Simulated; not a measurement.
# GeHSe2: the cost of one run

Program: an electronic-structure code. Level of theory: DFT PBE+D3(BJ), scalar-relativistic, plane waves, PAW. These are calculated values, not measurements.

27 further runs of the same task are left out: 27 set aside as unsound or not needed. Runs told in other sessions of the task aren't counted.

**1. The system as given**

Symmetry: P3m1, No. 156, trigonal system. The conventional cell has a = 3.491 Å, b = 3.491 Å, c = 20.370 Å, α = 90.00°, β = 90.00°, γ = 120.00°. Around Ge (site symmetry 3m) lie 6 Se at 2.63 Å. Around Se (site symmetry 3m) lie 1 H at 1.67 Å and 3 Ge at 2.63 Å. Around Se (site symmetry 3m) lie 3 Ge at 2.63 Å. H (site symmetry 3m) has 1 Se at 1.67 Å in its first shell of neighbours.

As a file:

```
Ge Se H
1.0
     3.49097    0.00000    0.00000
    -1.74549    3.02327    0.00000
     0.00000    0.00000   20.36950
Ge Se H
1 2 1
Direct
  0.00000 0.00000 0.27908
  0.33333 0.66667 0.36179
  0.33333 0.66667 0.19637
  0.33333 0.66667 0.44378
```

This is the geometry of the first run shown, built on a cell relaxed beforehand with the same method.

**2. The scan**

Atoms count from 1 in the order of the input.

H is moved along a line over the surface and along the normal, above a rigid substrate.

The axes are (1) position of H4 along the long diagonal of the hexagonal surface cell, from above Se2: 9 values from 0.00 to 5.37 Å, periodic; (2) height of H4 above the plane of Se2: 8 values from −0.30 to 3.27 Å.

Nothing else is relaxed. Points are written as (first, second).

**3. Grid point (0.00 Å, 1.67 Å)**

A dipole layer in the vacuum cancels the field that periodic copies would set up if the slab's two faces differ.

input.yaml reads:

```yaml
crystal:
  lattice:
    - [3.4909736799, 0.0, 0.0]
    - [-1.7454868399, 3.0232718907, 0.0]
    - [0.0, 0.0, 20.3695043831]
  atoms:
    - { symbol: Ge, position: [0.0, 0.0, 0.2790815174] }
    - { symbol: Se, position: [0.3333333333, 0.6666666667, 0.3617910502] }
    - { symbol: Se, position: [0.3333333333, 0.6666666667, 0.1963719845] }
    - { symbol: H, position: [0.3333333333, 0.6666666667, 0.4437763538], spin: 1.0 }
basis:
  ecutwfc: 420
kpoints:
  mp_grid: { grid: [9, 9, 1] }
hamiltonian:
  xc: pbe
  pseudopotentials: { kind: paw, paw: { folder: soft_1 } }
  dispersion: d3bj
scf:
  occupations: { method: gaussian, width: 0.1 }
output:
  forces: true
  eigenvalues: true
  populations: true
magnetization:
  spin_polarized: true
efield:
  axis: 3
  dipole_correction: true
  ramp_width: 0.04
```

Command:

```bash
dft run input.yaml --threads 1 --pin off --max-ram 3072MiB --backend cpu --events-out ev --progress --plain --runs-dir out
```

What time and memory should one allow on 1 thread of Arm Neoverse V2, shared host?

About 23 s, with a peak of 0.46 GiB.
